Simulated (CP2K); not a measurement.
# CH4ClGeO (SMILES [CH3][Ge]([OH])[Cl]): UB3LYP/6-31G(d) (spherical functions)

Aim: the vertical ionisation energy of CH4ClGeO at UB3LYP/6-31G* (spherical functions), from 2 runs. 

The calculation is run with CP2K 2026.2.

3 further runs of the same task are left out: 3 that didn't finish.

## 1. Starting point

The species is CH4ClGeO (8 atoms), meant as a doublet with charge 0. SMILES: `[CH3][Ge]([OH])[Cl]`. The shape is that of a PBE0-D4/def2-TZVP optimisation. This is one conformer, not always the lowest.

Bond lengths: C1–Ge2 1.958 Å, Ge2–O3 1.780 Å, Ge2–Cl4 2.184 Å, C1–H5 1.090 Å, C1–H6 1.092 Å, C1–H7 1.089 Å, O3–H8 0.961 Å. Angles: C1–Ge2–O3 104.8°, C1–Ge2–Cl4 109.0°, O3–Ge2–Cl4 106.9°, Ge2–C1–H5 109.2°, Ge2–C1–H6 107.2°, Ge2–C1–H7 109.9°, Ge2–O3–H8 113.2°, H5–C1–H6 110.0°, H5–C1–H7 110.2°, H6–C1–H7 110.2°.

## 2. A single-point energy at UB3LYP/6-31G(d) (spherical functions)

calc.inp

```
&GLOBAL
   PROJECT calc
   RUN_TYPE ENERGY
   PRINT_LEVEL MEDIUM
&END
&FORCE_EVAL
   METHOD QUICKSTEP
   &DFT
      BASIS_SET_FILE_NAME ./6_31gs.basis
      POTENTIAL_FILE_NAME POTENTIAL
      CHARGE 0
      MULTIPLICITY 2
      UNRESTRICTED_KOHN_SHAM T
      &QS
         METHOD GAPW
         EPS_DEFAULT 1.0E-10
      &END
      &MGRID
         CUTOFF 280
         REL_CUTOFF 50
         NGRIDS 4
      &END
      &POISSON
         PERIODIC NONE
         POISSON_SOLVER MULTIPOLE
      &END
      &SCF
         SCF_GUESS ATOMIC
         EPS_SCF 1.0E-07
         MAX_SCF 80
         ADDED_MOS 5
         &DIAGONALIZATION
            ALGORITHM STANDARD
         &END
         &MIXING
            METHOD DIRECT_P_MIXING
            ALPHA 0.4
         &END
      &END
      &XC
         &XC_FUNCTIONAL
            &HYB_GGA_XC_B3LYP
            &END
         &END
         &HF
            FRACTION 0.2
            &SCREENING
               EPS_SCHWARZ 1.0E-10
               SCREEN_ON_INITIAL_P F
            &END
            &INTERACTION_POTENTIAL
               POTENTIAL_TYPE COULOMB
            &END
            &MEMORY
               MAX_MEMORY 1050
            &END
         &END
      &END
      &PRINT
         &MOMENTS
            PERIODIC F
            REFERENCE COM
            MAX_MOMENT 1
         &END
         &MO ON
            ENERGIES T
            OCCUPATION_NUMBERS T
            NDIGITS 6
            &EACH
               QS_SCF 0
            &END
            ADD_LAST NUMERIC
         &END
         &LOWDIN ON
         &END
         &HIRSHFELD OFF
         &END
      &END
   &END
   &SUBSYS
      &CELL
         ABC [angstrom] 9.2 11.3 9.5
         PERIODIC NONE
      &END
      &COORD
         C      0.070000     1.235100    -0.045900
         Ge    -0.661500    -0.553500     0.272700
         O      0.714600    -1.504600     0.880000
         Cl    -1.247100    -1.432100    -1.639400
         H      0.419500     1.652400     0.898100
         H      0.906900     1.122600    -0.737600
         H     -0.694800     1.876200    -0.480900
         H      0.584600    -2.453200     0.797100
      &END
      &TOPOLOGY
         &CENTER_COORDINATES
         &END
      &END
      &KIND C
         BASIS_SET 6-31Gs
         POTENTIAL ALL
         LEBEDEV_GRID 194
         RADIAL_GRID 100
      &END
      &KIND Ge
         BASIS_SET 6-31Gs
         POTENTIAL ALL
         LEBEDEV_GRID 194
         RADIAL_GRID 100
      &END
      &KIND O
         BASIS_SET 6-31Gs
         POTENTIAL ALL
         LEBEDEV_GRID 194
         RADIAL_GRID 100
      &END
      &KIND Cl
         BASIS_SET 6-31Gs
         POTENTIAL ALL
         LEBEDEV_GRID 194
         RADIAL_GRID 100
      &END
      &KIND H
         BASIS_SET 6-31Gs
         POTENTIAL ALL
         LEBEDEV_GRID 194
         RADIAL_GRID 100
      &END
   &END
&END
```

Started as:

```
$ OMP_NUM_THREADS=1 cp2k.psmp -i calc.inp -o calc.out
```

Log:

```text
CP2K| version string:                                       CP2K version 2026.2
[...]
 GLOBAL| Method name                                                        CP2K
[...]
 GLOBAL| Run type                                                         ENERGY
[...]
 DFT| Spin unrestricted (spin-polarized) Kohn-Sham calculation               UKS
 DFT| Multiplicity                                                             2
[...]
 DFT| Charge                                                                   0
[...]
 FUNCTIONAL| HYB_GGA_XC_B3LYP:
[...]
 QS| Method:                                                                GAPW
[...]
 QS| Density cutoff [a.u.]:                                                140.0
[...]
 QS| Relative density cutoff [a.u.]:                                        25.0
[...]
                             - Atoms:                                          8
[...]
                             - Spherical basis functions:                     86
[...]
 Number of electrons:                                                         34
[...]
     1 P_Mix/Diag. 0.40E+00   10.5     0.38345910     -2653.1197733580 -2.65E+03
[...]
    20 DIIS/Diag.  0.17E-06    2.5     0.00000007     -2652.7287727323  9.09E-13
  *** SCF run converged in    20 steps ***
[...]
  Overlap energy of the core charge distribution:               0.00000442820675
  Self energy of the core charge distribution:               -841.44249792438677
  Core Hamiltonian energy:                                  -1980.89513924118455
  Hartree energy:                                             203.50507459456233
  Exchange-correlation energy:                                -19.85455740219722
  Hartree-Fock Exchange energy:                               -23.96321478095325
[...]
  Ideal and single determinant S**2 :                    0.750000       0.752213
[...]
                     Mulliken Population Analysis
 #  Atom  Element  Kind  Atomic population (alpha,beta) Net charge  Spin moment
       1     C        1         3.350191     3.193156    -0.543347     0.157035
       2     Ge       2        16.106615    15.470000     0.423386     0.636615
       3     O        3         4.385827     4.265819    -0.651646     0.120008
       4     Cl       4         8.660505     8.568554    -0.229059     0.091951
       5     H        5         0.402056     0.408913     0.189031    -0.006857
       6     H        5         0.406531     0.393212     0.200257     0.013318
       7     H        5         0.403204     0.410037     0.186759    -0.006833
       8     H        5         0.285072     0.290309     0.424619    -0.005237
 # Total charge and spin       34.000000    33.000000     0.000000     1.000000
[...]
  Dipole moment [Debye]
    X=  0.2455421E+00 Y=  0.9549072E+00 Z=  0.1216083E+01  Total=      1.5655662
 ENERGY| Total FORCE_EVAL ( QS ) energy [hartree]          -2652.728772732280049
[...]
```

It took 60 s on 1 thread of Arm Neoverse V2, shared host; peak memory 0.73 GiB.

## 3. The singlet cation

gas.inp

```
&global
   project_name gas
   run_type ENERGY
   print_level MEDIUM
&end global

&force_eval
   method QUICKSTEP
   &dft
      basis_set_file_name ./6_31gs.basis
      potential_file_name POTENTIAL
      charge 1
      &qs
         method GAPW
         eps_default 1.0E-10
      &end qs
      &mgrid
         cutoff 280
         rel_cutoff 50
         ngrids 4
      &end mgrid
      &poisson
         periodic NONE
         poisson_solver MULTIPOLE
      &end poisson
      &scf
         scf_guess ATOMIC
         eps_scf 1.0E-07
         max_scf 100
         added_mos 10
         &diagonalization
            algorithm STANDARD
         &end diagonalization
         &mixing
            method DIRECT_P_MIXING
            alpha 0.4
         &end mixing
      &end scf
      &xc
         &xc_functional
            &hyb_gga_xc_b3lyp
            &end hyb_gga_xc_b3lyp
         &end xc_functional
         &hf
            fraction 0.2
            &screening
               eps_schwarz 1.0E-10
            &end screening
            &memory
               max_memory 1050
            &end memory
         &end hf
      &end xc
      &print
         &moments
            periodic F
            reference COM
            max_moment 1
         &end moments
         &mo ON
            energies T
            occupation_numbers T
            ndigits 6
            &each
               qs_scf 0
            &end each
            add_last NUMERIC
         &end mo
         &lowdin ON
         &end lowdin
         &hirshfeld OFF
         &end hirshfeld
         &mo_molden ON
            ndigits 8
         &end mo_molden
      &end print
   &end dft
   &subsys
      &cell
         abc 9.2 11.3 9.5
         periodic NONE
      &end cell
      &coord
         UNIT bohr
         C      0.1322808     2.3340007    -0.0867384
         Ge    -1.2500538    -1.0459634     0.5153283
         O      1.3503983    -2.8432819     1.6629590
         Cl    -2.3566775    -2.7062768    -3.0980170
         H      0.7927401     3.1225834     1.6971630
         H      1.7137926     2.1214065    -1.3938620
         H     -1.3129817     3.5455042    -0.9087693
         H      1.1047339    -4.6358761     1.5063007
      &end coord
      &topology
         &center_coordinates
         &end center_coordinates
      &end topology
      &kind C
         basis_set 6-31Gs
         potential ALL
         lebedev_grid 194
         radial_grid 100
      &end kind
      &kind Ge
         basis_set 6-31Gs
         potential ALL
         lebedev_grid 194
         radial_grid 100
      &end kind
      &kind O
         basis_set 6-31Gs
         potential ALL
         lebedev_grid 194
         radial_grid 100
      &end kind
      &kind Cl
         basis_set 6-31Gs
         potential ALL
         lebedev_grid 194
         radial_grid 100
      &end kind
      &kind H
         basis_set 6-31Gs
         potential ALL
         lebedev_grid 194
         radial_grid 100
      &end kind
   &end subsys
&end force_eval
```

Started as:

```
$ OMP_NUM_THREADS=1 cp2k.psmp -i gas.inp -o gas.out
```

Log, shortened:

```text
CP2K| version string:                                       CP2K version 2026.2
[...]
 GLOBAL| Method name                                                        CP2K
[...]
 GLOBAL| Run type                                                         ENERGY
[...]
 DFT| Spin restricted Kohn-Sham (RKS) calculation                            RKS
 DFT| Multiplicity                                                             1
[...]
 DFT| Charge                                                                   1
[...]
 FUNCTIONAL| HYB_GGA_XC_B3LYP:
[...]
 QS| Method:                                                                GAPW
[...]
 QS| Density cutoff [a.u.]:                                                140.0
[...]
 QS| Relative density cutoff [a.u.]:                                        25.0
[...]
                             - Atoms:                                          8
[...]
                             - Spherical basis functions:                     86
[...]
 Number of electrons:                                                         66
[...]
     1 P_Mix/Diag. 0.40E+00    9.4     0.50076874     -2629.5608013247 -2.63E+03
[...]
    17 DIIS/Diag.  0.98E-07    1.4     0.00000004     -2652.4230501527  0.00E+00
  *** SCF run converged in    17 steps ***
[...]
  Overlap energy of the core charge distribution:               0.00000442820767
  Self energy of the core charge distribution:               -841.44249792438677
  Core Hamiltonian energy:                                  -1981.32359404451586
  Hartree energy:                                             203.92391196073987
  Exchange-correlation energy:                                -19.56898156704461
  Hartree-Fock Exchange energy:                               -23.88916885510305
[...]
                     Mulliken Population Analysis
 #  Atom  Element  Kind  Atomic population                           Net charge
       1     C        1          6.518096                             -0.518096
       2     Ge       2         31.279191                              0.720809
       3     O        3          8.535931                             -0.535931
       4     Cl       4         16.967767                              0.032233
[...]
  Dipole moment [Debye]
    X= -0.7348138E-02 Y=  0.1725021E+01 Z=  0.1853425E+01  Total=      2.5319825
 ENERGY| Total FORCE_EVAL ( QS ) energy [hartree]          -2652.423050152675842
[...]
```

Run time: 33 s. Hardware: 1 thread of Arm Neoverse V2, shared host; peak memory 0.6 GiB.

## 4. Results

Level: UB3LYP/6-31G* (spherical functions).

```
                                            quantity           value
                      doublet CH4ClGeO: total energy  -2652.72877 Eh
                     doublet CH4ClGeO: dipole moment          1.57 D
doublet CH4ClGeO: HOMO energy (highest over α and β)        -5.89 eV
 doublet CH4ClGeO: LUMO energy (lowest over α and β)        -3.33 eV
                              doublet CH4ClGeO: ⟨S²⟩           0.752
                        singlet cation: total energy  -2652.42305 Eh
                         singlet cation: HOMO energy       -14.33 eV
                         singlet cation: LUMO energy       -10.70 eV
                       singlet cation: HOMO–LUMO gap         3.63 eV
  vertical ionisation energy (to the singlet cation)        8.319 eV
```

In words: Removing an electron at fixed nuclei costs 8.32 eV (803 kJ/mol). Only the singlet of the ionised species was computed; a triplet could lie lower.
